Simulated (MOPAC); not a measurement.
# A workflow on C2H6FNSn (SMILES C[N](C)[Sn][F])

We compute a structure relaxation (singlet C2H6FNSn, PM7), then a single-point energy (triplet C, PM7), then a single-point energy (doublet F, PM7), then the energy (doublet H, PM7), then the energy (quartet N, PM7), then a single-point energy (triplet Sn, PM7) of C2H6FNSn and its partners. 

The calculation is run with MOPAC 23.2.5.

8 further runs of the same task are left out: 2 that didn't finish, 6 set aside as unsound or not needed.

### 1 The molecule

C2H6FNSn: 11 atoms, total charge 0, spin state singlet. SMILES: `C[N](C)[Sn][F]`. The shape comes from a force field and isn't a relaxed structure. This is one conformer, not always the lowest. The run starts from this shape.

Bond lengths: C1–N2 1.439 Å, N2–C3 1.447 Å, N2–Sn4 2.068 Å, Sn4–F5 1.971 Å, C1–H6 1.185 Å, C1–H7 1.081 Å, C1–H8 1.091 Å, C3–H9 1.162 Å, C3–H10 1.126 Å, C3–H11 1.082 Å. Some angles: C1–N2–C3 107.5°, C1–N2–Sn4 112.7°, C3–N2–Sn4 107.0°, N2–Sn4–F5 108.6°, N2–C1–H6 107.1°, N2–C1–H7 112.8°, N2–C1–H8 110.7°, N2–C3–H9 108.6°, N2–C3–H10 109.6°, N2–C3–H11 113.4°.

### 2 A geometry optimisation at PM7 (run 1)

run.mop

```
PM7 CYCLES=200 SINGLET DISP GNORM=0.1 AUX(PRECISION=9) THREADS=1
optimise of C2H6FNSn

C -0.870900 1 -0.099300 1 0.755300 1
N 0.342200 1 0.372900 1 0.142300 1
C 1.174100 1 -0.781200 1 -0.121200 1
Sn 0.009400 1 1.304600 1 -1.673300 1
F -1.225300 1 2.814500 1 -1.389900 1
H -1.562600 1 0.846600 1 0.931700 1
H -0.704300 1 -0.545200 1 1.725500 1
H -1.424800 1 -0.742100 1 0.069400 1
H 1.454300 1 -1.276000 1 0.891600 1
H 2.165600 1 -0.444700 1 -0.536500 1
H 0.707600 1 -1.507200 1 -0.774300 1
```

On the command line:

```
$ mopac run.mop
```

run.out:

```text
MOPAC v23.2.5
PM7 CALCULATION RESULTS
[...]
 *  GNORM      - EXIT WHEN GRADIENT NORM DROPS BELOW 0.100
[...]
           Empirical Formula: C2 H6 N Sn F  =    11 atoms
      MOLECULAR POINT GROUP   :   C1
[...]
 CYCLE:     1 TIME:   0.000 TIME LEFT:  2.00D  GRAD.:   120.338 HEAT: -16.09701
[...]
 CYCLE:    76 TIME:   0.000 TIME LEFT:  2.00D  GRAD.:     0.079 HEAT: -36.30851
[...]
     SCF FIELD WAS ACHIEVED
[...]
                              SUM =        -36.30851 KCAL/MOL = FINAL HEAT OF FORMATION
          TOTAL ENERGY            =      -1067.96468 EV
          ELECTRONIC ENERGY       =      -3114.43868 EV
          CORE-CORE REPULSION     =       2046.47400 EV
          COSMO AREA              =        139.35 SQUARE ANGSTROMS
          COSMO VOLUME            =        135.12 CUBIC ANGSTROMS
          GRADIENT NORM           =          0.07933          =       0.02392 PER ATOM
          IONIZATION POTENTIAL    =          8.748477 EV
          HOMO LUMO ENERGIES (EV) =         -8.748  0.908
          NO. OF FILLED LEVELS    =         15
          MOLECULAR WEIGHT        =        181.7645         POINT GROUP:  Cs
[...]
 DIPOLE           X         Y         Z       TOTAL
 POINT-CHG.     4.798    -1.872    -2.396     5.680
 HYBRID        -3.477    -0.853     3.930     5.316
 SUM            1.321    -2.725     1.534     3.395
[...]
 * JOB ENDED NORMALLY *
[...]
```

It took 0.26 s on 1 thread of Arm Neoverse N1, shared host.

Steps, from the record of the run:

```csv
step,energy from the first frame kept (eV),largest force (eV/Å)
0,0.0000,3.1648
4,-0.4293,1.1466
8,-0.6655,1.4718
12,-0.8189,0.2094
16,-0.8317,0.0939
20,-0.8412,0.1155
24,-0.8622,0.2033
28,-0.8682,0.0546
32,-0.8699,0.0326
36,-0.8706,0.0239
40,-0.8718,0.0608
44,-0.8742,0.0728
48,-0.8754,0.0203
52,-0.8756,0.0138
56,-0.8753,0.0537
60,-0.8757,0.0105
64,-0.8760,0.0168
68,-0.8763,0.0070
72,-0.8764,0.0041
75,-0.8765,0.0017
```

After the run. Bond lengths: C1–N2 1.470 Å, N2–C3 1.473 Å, N2–Sn4 1.974 Å, Sn4–F5 1.956 Å, C1–H6 1.103 Å, C1–H7 1.105 Å, C1–H8 1.105 Å, C3–H9 1.105 Å, C3–H10 1.104 Å, C3–H11 1.105 Å. Some angles: C1–N2–C3 109.4°, C1–N2–Sn4 128.5°, C3–N2–Sn4 122.1°, N2–Sn4–F5 94.7°, N2–C1–H6 112.2°, N2–C1–H7 111.2°, N2–C1–H8 111.2°, N2–C3–H9 111.3°, N2–C3–H10 111.6°, N2–C3–H11 111.3°.

### 3 The C atom: the energy at PM7 (run 2)

c.mop

```
PM7 UHF TRIPLET 1SCF DISP THREADS=1 AUX(PRECISION=6)
C

C      0.000000 1     0.000000 1     0.000000 1
```

Run the same way, it converges to -4.25155 Eh (log not shown).

### 4 The F atom: the energy at PM7 (run 3)

calc.mop

```
1SCF DISP PM7 AUX(PRECISION=6) T=10M THREADS=1
F, PM7

F      0.000000 +1     0.000000 +1     0.000000 +1
```

Run the same way, it converges to -17.00377 Eh (log not shown).

### 5 The H atom: the energy at PM7 (run 4)

job.mop

```
PM7 UHF DISP 1SCF THREADS=1 AUX(PRECISION=6)
PM7 energy

H 0.000000 1 0.000000 1 0.000000 1
```

On the command line:

```
$ mopac job.mop
```

job.out:

```text
MOPAC v23.2.5
PM7 CALCULATION RESULTS
[...]
           Empirical Formula: H  =     1 atoms
      MOLECULAR POINT GROUP   :   R3
[...]
     SCF FIELD WAS ACHIEVED
[...]
                              SUM =         52.10200 KCAL/MOL = FINAL HEAT OF FORMATION
          TOTAL ENERGY            =        -11.07011 EV
          ELECTRONIC ENERGY       =        -11.07011 EV
          CORE-CORE REPULSION     =          0.00000 EV
          COSMO AREA              =         21.24 SQUARE ANGSTROMS
          COSMO VOLUME            =          9.20 CUBIC ANGSTROMS
          IONIZATION POTENTIAL    =         11.070112 EV
          ALPHA SOMO LUMO (EV)    =        -11.070
          NO. OF ALPHA ELECTRONS  =          1
          NO. OF BETA  ELECTRONS  =          0
          MOLECULAR WEIGHT        =          1.0079         POINT GROUP:  R3
          SCF CALCULATIONS        =          1
[...]
                             CARTESIAN COORDINATES
   1    H        0.000000000     0.000000000     0.000000000
           Empirical Formula: H  =     1 atoms
      MOLECULAR POINT GROUP   :   R3
          ALPHA EIGENVALUES
 -11.07011
[...]
              NET ATOMIC CHARGES AND DIPOLE CONTRIBUTIONS
  ATOM NO.   TYPE          CHARGE      No. of ELECS.   s-Pop
    1          H           0.000000        1.0000     1.00000
 DIPOLE           X         Y         Z       TOTAL
 POINT-CHG.     0.000     0.000     0.000     0.000
 HYBRID         0.000     0.000     0.000     0.000
 SUM            0.000     0.000     0.000     0.000
[...]
                    (S**2)  =    0.750000
[...]
 * JOB ENDED NORMALLY *
[...]
```

Wall time 0.04 s (1 thread of Arm Neoverse N1, shared host).

### 6 The N atom: a single-point energy at PM7 (run 5)

run.mop

```
PM7 QUARTET 1SCF DISP THREADS=1 AUX(PRECISION=6)
N

N      0.000000 1     0.000000 1     0.000000 1
```

On the command line:

```
$ mopac run.mop
```

run.out:

```text
MOPAC v23.2.5
PM7 CALCULATION RESULTS
[...]
           Empirical Formula: N  =     1 atoms
      MOLECULAR POINT GROUP   :   R3
[...]
     SCF FIELD WAS ACHIEVED
[...]
                              SUM =        113.00000 KCAL/MOL = FINAL HEAT OF FORMATION
          TOTAL ENERGY            =       -181.68001 EV
          ELECTRONIC ENERGY       =       -181.68001 EV
          CORE-CORE REPULSION     =          0.00000 EV
          COSMO AREA              =         42.08 SQUARE ANGSTROMS
          COSMO VOLUME            =         25.67 CUBIC ANGSTROMS
          IONIZATION POTENTIAL    =         14.093314 EV
          ALPHA SOMO LUMO (EV)    =        -14.093
          BETA  SOMO LUMO (EV)    =        -21.026  0.027
          NO. OF ALPHA ELECTRONS  =          4
          NO. OF BETA  ELECTRONS  =          1
          MOLECULAR WEIGHT        =         14.0067         POINT GROUP:  R3
[...]
                             CARTESIAN COORDINATES
   1    N        0.000000000     0.000000000     0.000000000
           Empirical Formula: N  =     1 atoms
      MOLECULAR POINT GROUP   :   R3
          ALPHA EIGENVALUES
 -29.95821 -14.09331 -14.09331 -14.09331
[...]
              NET ATOMIC CHARGES AND DIPOLE CONTRIBUTIONS
  ATOM NO.   TYPE          CHARGE      No. of ELECS.   s-Pop       p-Pop
    1          N          -0.000000        5.0000     2.00000     3.00000
 DIPOLE           X         Y         Z       TOTAL
 POINT-CHG.     0.000     0.000     0.000     0.000
 HYBRID         0.000    -0.000     0.000     0.000
 SUM            0.000    -0.000     0.000     0.000
[...]
                    (S**2)  =    3.750000
[...]
 * JOB ENDED NORMALLY *
[...]
```

It took 0.04 s on 1 thread of Arm Neoverse N1, shared host.

### 7 The Sn atom: a single-point energy at PM7 (run 6)

calc.mop

```
UHF 1SCF TRIPLET DISP PM7 THREADS=1 AUX(PRECISION=6)
Sn

Sn 0.000000 1 0.000000 1 0.000000 1
```

Run the same way, it converges to -3.19718 Eh (log not shown).

### 8 What came out

```
                           quantity           value
run 1, PM7: total energy at the end    -39.24698 Eh
          run 1, PM7: dipole moment          3.39 D
            run 1, PM7: HOMO energy        -8.75 eV
            run 1, PM7: LUMO energy         0.91 eV
          run 1, PM7: HOMO–LUMO gap         9.66 eV
      run 1, PM7: dispersion energy    -1.45 kJ/mol
      run 1, PM7: heat of formation  -36.3 kcal/mol
               C atom: total energy     -4.25155 Eh
              C atom: dipole moment          0.00 D
 C atom: HOMO energy (over α and β)        -8.22 eV
 C atom: LUMO energy (over α and β)         0.63 eV
          C atom: heat of formation  170.9 kcal/mol
                       C atom: ⟨S²⟩           2.000
               F atom: total energy    -17.00377 Eh
              F atom: dipole moment          0.00 D
 F atom: HOMO energy (over α and β)       -12.55 eV
          F atom: heat of formation   18.9 kcal/mol
                       F atom: ⟨S²⟩           0.750
               H atom: total energy     -0.40682 Eh
 H atom: HOMO energy (over α and β)       -11.07 eV
          H atom: heat of formation   52.1 kcal/mol
                       H atom: ⟨S²⟩           0.750
               N atom: total energy     -6.67662 Eh
              N atom: dipole moment          0.00 D
 N atom: HOMO energy (over α and β)       -14.09 eV
          N atom: heat of formation  113.0 kcal/mol
```

In words: The optimisation (run 1, PM7) took 75 steps and changed the energy by -0.876 eV.
